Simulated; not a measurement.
**Ti2P: a trial structure relaxed**

Where does Ti2P go from the start given, ThSi2 type (I4_1/amd, No. 141)?

Program: an electronic-structure code. Level of theory: DFT PBE, scalar-relativistic, plane waves, PAW. These are calculated values, not measurements.

1 further run of the same task is left out (it didn't finish).

## 1. The system as given

The structure is tetragonal, space group I4_1/amd (No. 141). Conventional cell: a = 3.712 Å, b = 3.712 Å, c = 12.907 Å, α = 90.00°, β = 90.00°, γ = 90.00°. Ti (site symmetry 2mm) has 3 Ti at 2.14 to 2.16 Å and 6 P at 2.84 Å as nearest neighbours. Around P (site symmetry -4m2) lie 12 Ti at 2.84 Å.

Coordinates:

```xyz
6
Lattice="-1.8561 1.8561 6.4536 1.8561 -1.8561 6.4536 1.8561 1.8561 -6.4536" Properties=species:S:1:pos:R:3 pbc="T T T"
Ti    0.0000    0.0000    5.3759
Ti    1.8561    0.0000    2.1491
Ti    1.8561    0.0000    4.3046
Ti    0.0000    0.0000    7.5314
P     0.0000    0.0000    0.0000
P     0.0000    1.8561    3.2268
```

## 2. Probe: one point at the start

input.yaml

```yaml
crystal:
  lattice:
    - [-1.8561045668, 1.8561045668, 6.4536296936]
    - [1.8561045668, -1.8561045668, 6.4536296936]
    - [1.8561045668, 1.8561045668, -6.4536296936]
  atoms:
    - { symbol: Ti, position: [0.4165, 0.4165, 0.0] }
    - { symbol: Ti, position: [0.1665, 0.6665, 0.5] }
    - { symbol: Ti, position: [0.3335, 0.8335, 0.5] }
    - { symbol: Ti, position: [0.5835, 0.5835, 0.0] }
    - { symbol: P, position: [0.0, 0.0, 0.0] }
    - { symbol: P, position: [0.75, 0.25, 0.5] }
basis:
  ecutwfc: 420
kpoints:
  mp_grid: { grid: [6, 6, 6] }
hamiltonian:
  xc: pbe
scf:
  occupations: { method: gaussian, width: 0.1 }
  lower_state_search: "off"
output:
  forces: true
  stress: true
  eigenvalues: true
```

On the command line:

```
> dft run input.yaml --threads 1 --pin off --max-ram 2560MiB --backend cpu --events-out ev --progress --plain --runs-dir out
```

What it wrote, shortened:

```text
Warning: RAYON_NUM_THREADS=1 ignored (pool sized by the plan → 1); use --threads N
[...]
Pseudopotentials: kind: paw
Pseudopotential: Ti, paw, valence charge 12, recommended cutoff 420 eV (normal), Ti.paw
Pseudopotential: P, paw, valence charge 5, recommended cutoff 420 eV (normal), P.paw
Functional definition: PBE
[...]
Crystal: 6 atoms, lattice volume = 88.934 Å³
Basis set: ecut = 420 eV, 1729 PW (Γ), FFT grids on a1+a3, a2+a3, a3, exchange–correlation on 50×50×96 points (8 copies of the dense FFT grid, shifted against one another)
Bands: 35, of which v1, the nominal top of the filled ones, is band 29 counted from 1 (28 counted from 0)
Symmetry: 16 space group operations
Space group: I41/amd (ITA 141), of the structure as read, at distance tolerance 4.5e-5 Å
k-points: 30 of 216
[...]
SCF iter   1: F=—  HF=-11505.592882 eV  |F-HF|=—  |Δ(HF+E_count)|=         —  Δρ=1.40e-2  dr2=1.64e-1  ethr=1.77e-3  ⟨swp⟩=6.3  Hψ=4213  notcnv=0
[...]
SCF iter   7: F=-11505.561717 eV  HF=-11505.561717 eV  |F-HF|=1.51e-8  |Δ(HF+E_count)|=   8.56e-8  Δρ=5.27e-6  dr2=3.88e-8  ethr=1.72e-10  ⟨swp⟩=8.3  Hψ=4150  notcnv=0
[...]
SCF converged after 7 iterations
Free energy (F): -11505.561717 eV
[...]
E sigma→0 (E₀):  -11505.542249 eV
Entropy (-TS):   -0.038936 eV (-6.489 meV/atom)
Fermi energy:    14.221351 eV
[...]
--- Forces (eV/Å), atoms counted from 1 ---
  atom   1  Ti     0.00000000     0.00000000    -0.38453550
  atom   2  Ti     0.00000000     0.00000000    -0.38453550
  atom   3  Ti     0.00000000    -0.00000000     0.38453550
  atom   4  Ti     0.00000000     0.00000000     0.38453550
  atom   5  P      0.00000000     0.00000000     0.00000000
  atom   6  P      0.00000000     0.00000000     0.00000000
[...]
--- Stress (GPa, compression-positive) ---
        7.543315       0.000000       0.000000
        0.000000       7.543315       0.000000
        0.000000      -0.000000      25.211274
  P = ⅓ Tr σ = 13.4326 GPa (134.326 kbar)
--- Band table (eV; the first three rows and the last of 30) ---
[...]
```

It took 6.3 s on 1 thread of Arm Neoverse V1, shared host; peak memory 0.36 GiB.

The probe gives pressure 13.4 GPa, largest force 0.38 eV/Å, gap on this mesh none (metal). Stress or forces are large, so a loose relaxation on a coarse mesh comes first.

## 3. Rough relaxation on the coarse mesh

input.yaml: that of step 2 with these lines changed.

```diff
@@ -25 +25,6 @@
   eigenvalues: true
+relax:
+  adjacent_minimum: "off"
+  f_tol: 0.04
+  max_steps: 70
+  cell: { stress_tol: 0.4 }
```

On the command line:

```
> dft run input.yaml --threads 1 --pin off --max-ram 2560MiB --backend cpu --events-out ev --progress --plain --runs-dir out
```

What it wrote:

```text
Warning: RAYON_NUM_THREADS=1 ignored (pool sized by the plan → 1); use --threads N
basis.fft_grid_basis auto: the FFT boxes are laid along the combinations [[1, 0, 1], [0, 1, 1], [0, 0, 1]] of the cell's own vectors, 3.712, 3.712 and 6.967 Å long. The dense box has 25×25×48 points. Along the cell's own vectors, as sized, it would have 48×48×48, 3.69 times as many. Of the 16 symmetry operations that the crystal satisfies within crystal.symmetry.tolerance (time reversal apart; of a slab, those that keep its plane) the dense box along the cell's own vectors carries 16, and the one as laid loses 14 of those. basis.fft_grid_basis: typed keeps the cell's own vectors: state it where this run's energies or levels are differenced outside the engine with another run's, or held beside a run that keeps those vectors.
Engine: dft, aarch64-unknown-linux-gnu
Pseudopotentials: kind: paw
Pseudopotential: Ti, paw, valence charge 12, recommended cutoff 420 eV (normal), Ti.paw
Pseudopotential: P, paw, valence charge 5, recommended cutoff 420 eV (normal), P.paw
Functional definition: PBE
  parameter kappa = 0.804
  parameter beta = 0.06672455060314922
  exchange = pbe_x(kappa = kappa, mu = beta*pi^2/3)
  correlation = pbe_c(beta = beta)
Crystal: 6 atoms, lattice volume = 88.934 Å³
Basis set: ecut = 420 eV, 1729 PW (Γ), FFT grids on a1+a3, a2+a3, a3, exchange–correlation on 50×50×96 points (8 copies of the dense FFT grid, shifted against one another)
Bands: 35, of which v1, the nominal top of the filled ones, is band 29 counted from 1 (28 counted from 0)
Symmetry: 16 space group operations
Space group: I41/amd (ITA 141), of the structure as read, at distance tolerance 4.5e-5 Å
k-points: 30 of 216
Non-local potential: Ti, projectors of the file, l = 0: 3, l = 1: 2, l = 2: 3, l = 3: 1
Non-local potential: P, projectors of the file, l = 0: 2, l = 1: 2, l = 2: 2
PAW form: soft (Blöchl's): semilocal exchange-correlation on the pseudo side does not see the compensation charge
PAW one-centre angular grid: Ti, 590 points (default); XC on 64 Gauss nodes
PAW one-centre angular grid: P, 110 points (default); XC on 64 Gauss nodes
Initial density: superposition of atomic densities (neutral atoms: chi_scale 0, normalization atom), corrected by the library's trained network
Initial wavefunctions: pseudopotential atomic-orbital guess
Functional: x = pbe(κ = 0.804, μ = 0.2195149727645171), c = pbe(β = 0.06672455060314922)
SCF iter   1: F=—  HF=-11505.592885 eV  |F-HF|=—  |Δ(HF+E_count)|=         —  Δρ=1.40e-2  dr2=1.64e-1  ethr=1.77e-3  ⟨swp⟩=6.3  Hψ=4213  notcnv=0
preconditioner: auto → Kerker (q_TF=auto, 2.541 Å⁻¹)  [metal: Δε(μ)=0.018 eV  Ē_g=4.835 eV  σ=0.100 eV  W_gap=0.10  n_scr=24 (ndim 8)  ℏωp=20.1 eV  f_vac=0.000  D(μ)=7.64/eV (n_scr^D=104)]
SCF iter   2: F=—  HF=-11505.566795 eV  |F-HF|=—  |Δ(HF+E_count)|=   2.61e-2  Δρ=7.15e-3  dr2=4.24e-2  ethr=2.83e-4  ⟨swp⟩=2.0  Hψ=1434  notcnv=0  defer=16
SCF iter   3: F=—  HF=-11505.561488 eV  |F-HF|=—  |Δ(HF+E_count)|=   5.31e-3  Δρ=1.10e-3  dr2=6.85e-4  ethr=7.30e-5  ⟨swp⟩=2.0  Hψ=1374  notcnv=0  defer=16
SCF iter   4: F=—  HF=-11505.561746 eV  |F-HF|=—  |Δ(HF+E_count)|=   2.58e-4  Δρ=2.92e-4  dr2=6.01e-5  ethr=1.18e-6  ⟨swp⟩=2.1  Hψ=1452  notcnv=0  defer=16
SCF iter   5: F=—  HF=-11505.561716 eV  |F-HF|=—  |Δ(HF+E_count)|=   2.95e-5  Δρ=7.08e-5  dr2=4.57e-6  ethr=1.04e-7  ⟨swp⟩=2.3  Hψ=1550  notcnv=0  defer=16
SCF iter   6: F=—  HF=-11505.561717 eV  |F-HF|=—  |Δ(HF+E_count)|=   4.14e-7  Δρ=2.37e-5  dr2=4.84e-7  ethr=7.89e-9  ⟨swp⟩=3.0  Hψ=1995  notcnv=0  defer=16
SCF iter   7: F=-11505.561717 eV  HF=-11505.561717 eV  |F-HF|=1.50e-8  |Δ(HF+E_count)|=   8.52e-8  Δρ=5.27e-6  dr2=3.87e-8  ethr=1.72e-10  ⟨swp⟩=8.3  Hψ=4156  notcnv=0
SCF 1 converged in 7 iterations: F = -11505.561717 eV  dr2 = 3.87e-8
relax step   1: F+E_penalty+E_count = -11505.56171696 eV  Δ(F+E_penalty+E_count) = +0.000e0 eV  max|allowed force component| = 3.845e-1 eV/Å  Δτ_max = 0.0000 Å  P = +13.433 GPa  Ω = 88.934 Å³  (7 SCF iters, dr2 threshold 1.00e-7 eV, accepted)
[... from here on, the SCF cycles and remarks between the steps are left out ...]
relax step   2: F+E_penalty+E_count = -11506.14100369 eV  Δ(F+E_penalty+E_count) = -5.793e-1 eV  max|allowed force component| = 5.587e-1 eV/Å  Δτ_max = 0.0110 Å  P = +5.538 GPa  Ω = 94.511 Å³  energy of the carried Pulay correction = -1.730e-3 eV  (6 SCF iters, dr2 threshold 6.00e-7 eV, accepted)
relax step   3: F+E_penalty+E_count = -11506.73798715 eV  Δ(F+E_penalty+E_count) = -5.970e-1 eV  max|allowed force component| = 2.030e0 eV/Å  Δτ_max = 0.0330 Å  P = +1.925 GPa  Ω = 97.668 Å³  energy of the carried Pulay correction = -2.665e-3 eV  (6 SCF iters, dr2 threshold 6.00e-7 eV, accepted)
relax step   4: F+E_penalty+E_count = -11507.81945377 eV  Δ(F+E_penalty+E_count) = -1.081e0 eV  max|allowed force component| = 2.702e0 eV/Å  Δτ_max = 0.0565 Å  P = -1.010 GPa  Ω = 99.706 Å³  energy of the carried Pulay correction = -3.251e-3 eV  (6 SCF iters, dr2 threshold 6.00e-7 eV, accepted)
relax step   5: F+E_penalty+E_count = -11509.06176924 eV  Δ(F+E_penalty+E_count) = -1.242e0 eV  max|allowed force component| = 1.689e0 eV/Å  Δτ_max = 0.0687 Å  P = -3.711 GPa  Ω = 100.857 Å³  energy of the carried Pulay correction = -3.577e-3 eV  (6 SCF iters, dr2 threshold 6.00e-7 eV, accepted)
relax step   6: F+E_penalty+E_count = -11510.10333313 eV  Δ(F+E_penalty+E_count) = -1.042e0 eV  max|allowed force component| = 3.088e-1 eV/Å  Δτ_max = 0.0796 Å  P = -1.101 GPa  Ω = 97.475 Å³  energy of the carried Pulay correction = -2.608e-3 eV  (7 SCF iters, dr2 threshold 6.00e-7 eV, accepted)
relax step   7: F+E_penalty+E_count = -11510.52655808 eV  Δ(F+E_penalty+E_count) = -4.232e-1 eV  max|allowed force component| = 5.860e-1 eV/Å  Δτ_max = 0.0100 Å  P = +0.939 GPa  Ω = 94.224 Å³  energy of the carried Pulay correction = -1.644e-3 eV  (6 SCF iters, dr2 threshold 6.00e-7 eV, accepted)
relax step   8: F+E_penalty+E_count = -11510.59921907 eV  Δ(F+E_penalty+E_count) = -7.266e-2 eV  max|allowed force component| = 1.159e-1 eV/Å  Δτ_max = 0.0187 Å  P = +0.003 GPa  Ω = 93.323 Å³  energy of the carried Pulay correction = -1.371e-3 eV  (6 SCF iters, dr2 threshold 6.00e-7 eV, accepted)
relax step   9: F+E_penalty+E_count = -11510.60205278 eV  Δ(F+E_penalty+E_count) = -2.834e-3 eV  max|allowed force component| = 2.203e-2 eV/Å  Δτ_max = 0.0059 Å  P = +0.299 GPa  Ω = 93.135 Å³  energy of the carried Pulay correction = -1.313e-3 eV  (6 SCF iters, dr2 threshold 6.00e-7 eV, accepted)
relax step  10: F+E_penalty+E_count = -11511.11347216 eV  Δ(F+E_penalty+E_count) = -5.114e-1 eV  max|allowed force component| = 3.096e-2 eV/Å  Δτ_max = 0.0000 Å  P = +6.229 GPa  Ω = 93.135 Å³  stress off target by 1.63e1 GPa  SCF on the basis re-selected at this cell (its energy is not comparable with the rows above)  (7 SCF iters)
relax step  11: F+E_penalty+E_count = -11511.39386696 eV  Δ(F+E_penalty+E_count) = -2.804e-1 eV  max|allowed force component| = 7.187e-2 eV/Å  Δτ_max = 0.0043 Å  P = +2.544 GPa  Ω = 96.453 Å³  energy of the carried Pulay correction = -8.123e-4 eV  (6 SCF iters, dr2 threshold 6.00e-7 eV, accepted)
relax step  12: F+E_penalty+E_count = -11511.63795595 eV  Δ(F+E_penalty+E_count) = -2.441e-1 eV  max|allowed force component| = 1.452e-1 eV/Å  Δτ_max = 0.0025 Å  P = +2.424 GPa  Ω = 96.939 Å³  energy of the carried Pulay correction = -1.002e-3 eV  (6 SCF iters, dr2 threshold 6.00e-7 eV, accepted)
relax step  13: F+E_penalty+E_count = -11511.82457167 eV  Δ(F+E_penalty+E_count) = -1.866e-1 eV  max|allowed force component| = 6.684e-2 eV/Å  Δτ_max = 0.0103 Å  P = +1.621 GPa  Ω = 97.468 Å³  energy of the carried Pulay correction = -1.217e-3 eV  (6 SCF iters, dr2 threshold 6.00e-7 eV, accepted)
relax step  14: F+E_penalty+E_count = -11511.97789773 eV  Δ(F+E_penalty+E_count) = -1.533e-1 eV  max|allowed force component| = 1.138e-1 eV/Å  Δτ_max = 0.0010 Å  P = +1.362 GPa  Ω = 97.887 Å³  energy of the carried Pulay correction = -1.407e-3 eV  (6 SCF iters, dr2 threshold 6.00e-7 eV, accepted)
relax step  15: F+E_penalty+E_count = -11512.12724427 eV  Δ(F+E_penalty+E_count) = -1.493e-1 eV  max|allowed force component| = 7.823e-2 eV/Å  Δτ_max = 0.0068 Å  P = +0.885 GPa  Ω = 97.658 Å³  energy of the carried Pulay correction = -1.369e-3 eV  (6 SCF iters, dr2 threshold 6.00e-7 eV, accepted)
relax step  16: F+E_penalty+E_count = -11512.19954336 eV  Δ(F+E_penalty+E_count) = -7.230e-2 eV  max|allowed force component| = 3.790e-2 eV/Å  Δτ_max = 0.0106 Å  P = -0.188 GPa  Ω = 98.318 Å³  energy of the carried Pulay correction = -1.654e-3 eV  (6 SCF iters, dr2 threshold 6.00e-7 eV, accepted)
relax step  17: F+E_penalty+E_count = -11512.20176076 eV  Δ(F+E_penalty+E_count) = -2.217e-3 eV  max|allowed force component| = 2.389e-2 eV/Å  Δτ_max = 0.0034 Å  P = +0.134 GPa  Ω = 97.987 Å³  energy of the carried Pulay correction = -1.545e-3 eV  (6 SCF iters, dr2 threshold 6.00e-7 eV, accepted)
relax step  18: F+E_penalty+E_count = -11512.20272924 eV  Δ(F+E_penalty+E_count) = -9.685e-4 eV  max|allowed force component| = 4.840e-3 eV/Å  Δτ_max = 0.0015 Å  P = +0.038 GPa  Ω = 98.103 Å³  energy of the carried Pulay correction = -1.581e-3 eV  (6 SCF iters, dr2 threshold 4.76e-7 eV, accepted)
relax step  19: F+E_penalty+E_count = -11512.32626102 eV  Δ(F+E_penalty+E_count) = -1.235e-1 eV  max|allowed force component| = 2.966e-2 eV/Å  Δτ_max = 0.0000 Å  P = +1.803 GPa  Ω = 98.103 Å³  stress off target by 4.86e0 GPa  SCF on the basis re-selected at this cell (its energy is not comparable with the rows above)  (6 SCF iters)
relax step  20: F+E_penalty+E_count = -11512.36254750 eV  Δ(F+E_penalty+E_count) = -3.629e-2 eV  max|allowed force component| = 1.005e-1 eV/Å  Δτ_max = 0.0018 Å  P = +0.394 GPa  Ω = 99.050 Å³  energy of the carried Pulay correction = -1.246e-4 eV  (6 SCF iters, dr2 threshold 6.00e-7 eV, accepted)
relax step  21: F+E_penalty+E_count = -11512.36874013 eV  Δ(F+E_penalty+E_count) = -6.193e-3 eV  max|allowed force component| = 2.115e-2 eV/Å  Δτ_max = 0.0080 Å  P = +0.105 GPa  Ω = 99.676 Å³  energy of the carried Pulay correction = -2.167e-4 eV  (6 SCF iters, dr2 threshold 6.00e-7 eV, accepted)
relax step  22: F+E_penalty+E_count = -11512.36900663 eV  Δ(F+E_penalty+E_count) = -2.665e-4 eV  max|allowed force component| = 2.119e-2 eV/Å  Δτ_max = 0.0000 Å  P = +0.104 GPa  Ω = 99.676 Å³  stress off target by 2.59e-1 GPa  SCF on the basis re-selected at this cell (its energy is not comparable with the rows above)  (6 SCF iters)
basis re-selected at this cell: Δ(F+E_penalty+E_count) = -2.665e-4 eV, ΔP = -0.001 GPa vs the last step (what re-selecting the basis moved, of the pressure what is left beyond the Pulay correction that the steps carried, after the strain that the cell walked since its last selection, with what the two solves' SCF thresholds leave and, on support functions, any second-order correction that the steps lacked; it is no measure of the basis error at this ecutwfc). The dense FFT grid was sized anew with the basis: this SCF ran on 24×24×75 points, the steps before it on 24×24×72, so part of this shift can come from that change (see relax.cell in the input reference). This SCF's stress stands 2.59e-1 GPa from its target on what of the cell is left free (relax.cell.stress_tol is 4.00e-1 GPa) and its largest allowed force component is 2.12e-2 eV/Å (relax.f_tol is 4.00e-2 eV/Å): within both
SCF converged after 6 iterations
Free energy (F): -11512.369007 eV
Harris-Foulkes:  -11512.369007 eV  (|F-HF|=0.00e0)
Internal energy: -11512.321068 eV  (E = F + TS)
E sigma→0 (E₀):  -11512.345037 eV
Entropy (-TS):   -0.047939 eV (-7.990 meV/atom)
Fermi energy:    12.397901 eV
--- Per-component energies (eV) ---
  E_band       = -623.508631
  E_kinetic    = 1239.019649
  E_local      = -3771.868544  (includes V_loc(G=0)·N_el)
  E_nonlocal   = 102.757238
  E_hartree    = 1560.810594
  E_xc         = -516.426132
  E_vxc        = -614.164805  (∫ρ·V_xc dr)
  E_paw        = -5330.650439  (= ΣΔE_a)
  E_vpaw       = -700.873947  (= ΣTr[D̂ρ^β])
  E_aug_tail   = 0.000493  (compensation charges beyond the density's cutoff)
  E_ewald      = -4795.963926
  E_smearing   = -0.047939  (= −TS)
  E_closure    = 0.000000  (closes the sum)
  Σ components = -11512.369007   (vs F -11512.369007, Δ=0.00e0)
--- Forces (eV/Å), atoms counted from 1 ---
  atom   1  Ti     0.00000000     0.00000000    -0.02118705
  atom   2  Ti     0.00000000     0.00000000    -0.02118705
  atom   3  Ti     0.00000000     0.00000000     0.02118705
  atom   4  Ti     0.00000000     0.00000000     0.02118705
  atom   5  P      0.00000000     0.00000000     0.00000000
  atom   6  P      0.00000000     0.00000000     0.00000000
  max |Σ_I F_I| component: 3.47e-18 eV/Å
--- Stress (GPa, compression-positive) ---
        0.026443      -0.000000      -0.000000
       -0.000000       0.026443      -0.000000
        0.000000       0.000000       0.258764
  P = ⅓ Tr σ = 0.1039 GPa (1.039 kbar)
--- Band table (eV; the first three rows and the last of 30) ---
  k-point 0: bands = ["-44.3986", "-44.3701", "-44.3631", "-44.3344", "-20.8865", "-20.7002", "-20.5990", "-20.5694", "-20.5694", "-20.5650", "-20.5650", "-20.5317", "-20.5317", "-20.5025", "-20.5025", "-20.4059", "-0.1028", "0.0204", "6.2918", "7.1968", "9.8584", "10.9007", "10.9155", "10.9728", "11.3528", "11.3528", "11.4055", "11.4379", "11.4379", "12.0345", "12.0504", "12.2025", "14.3451", "14.3451", "14.4809"]
[... 3 lines left out ...]
--- Relaxed structure (19 steps of the walk, 19 accepted, 3 SCFs on fresh bases) ---
  F+E_penalty+E_count = -11512.36900663 eV   max|allowed force component| = 2.119e-2 eV/Å   (the final SCF, on the basis selected at the relaxed cell)
  cell:  # Å, volume = 99.6760 Å³
    - [-1.524013182264885, 1.524013182264885, 10.728850323091782]
    - [1.524013182264885, -1.524013182264885, 10.728850323091782]
    - [1.524013182264885, 1.524013182264885, -10.728850323091782]
  atoms:
    - { symbol: Ti, position: [0.4349845630324723, 0.4349845630324723, -3.897934341166837e-34] }
    - { symbol: Ti, position: [0.1849845630324724, 0.6849845630324723, 0.5] }
    - { symbol: Ti, position: [0.31501543696752754, 0.8150154369675275, 0.49999999999999994] }
    - { symbol: Ti, position: [0.5650154369675277, 0.5650154369675277, -1.4758464785701092e-34] }
    - { symbol: P, position: [1.7919874120833796e-19, 1.7919874120833798e-19, 7.104922603127224e-35] }
    - { symbol: P, position: [0.75, 0.25, 0.5] }
```

Wall time 3 min (1 thread of Arm Neoverse V1, shared host); peak memory 0.41 GiB.

Relaxation path:

```
step  energy from step 1 (eV/cell)  largest force component (eV/Å)  pressure (GPa)  volume (Å³)
   1                        0.0000                          0.3845           13.43        88.93
   2                       -0.5793                          0.5587            5.54        94.51
   3                       -1.1763                          2.0303            1.92        97.67
   4                       -2.2577                          2.7017           -1.01        99.71
   5                       -3.5001                          1.6891           -3.71       100.86
   6                       -4.5416                          0.3088           -1.10        97.47
   7                       -4.9648                          0.5860            0.94        94.22
   8                       -5.0375                          0.1159            0.00        93.32
   9                       -5.0403                          0.0220            0.30        93.14
  10                       -5.5518                          0.0310            6.23        93.14
  11                       -5.8322                          0.0719            2.54        96.45
  12                       -6.0762                          0.1452            2.42        96.94
  13                       -6.2629                          0.0668            1.62        97.47
  14                       -6.4162                          0.1138            1.36        97.89
  15                       -6.5655                          0.0782            0.88        97.66
  16                       -6.6378                          0.0379           -0.19        98.32
  17                       -6.6400                          0.0239            0.13        97.99
  18                       -6.6410                          0.0048            0.04        98.10
  19                       -6.7645                          0.0297            1.80        98.10
  20                       -6.8008                          0.1005            0.39        99.05
  21                       -6.8070                          0.0211            0.10        99.68
  22                       -6.8073                          0.0212            0.10        99.68
```

Step 1 is the start. Steps 10, 19, 22 each repeat the geometry before them on a plane-wave basis chosen anew, so the energy can jump there without any move.

Lengths and angles in the start's conventional setting:

|  | before | after | change |
| --- | --- | --- | --- |
| a (Å) | 3.712 | 3.048 | -17.9 % |
| b (Å) | 3.712 | 3.048 | -17.9 % |
| c (Å) | 12.907 | 21.458 | +66.2 % |
| volume (Å³/atom) | 14.82 | 16.61 | +12.1 % |
| shortest distance (Å) | 2.143 | 2.567 | +19.8 % |
| space group (0.01 Å) | I4_1/amd | I4_1/amd | same |

The run keeps the 16 symmetry operations of the start, so it could not have lowered the symmetry.

(Part 1 of 2 ends here.)
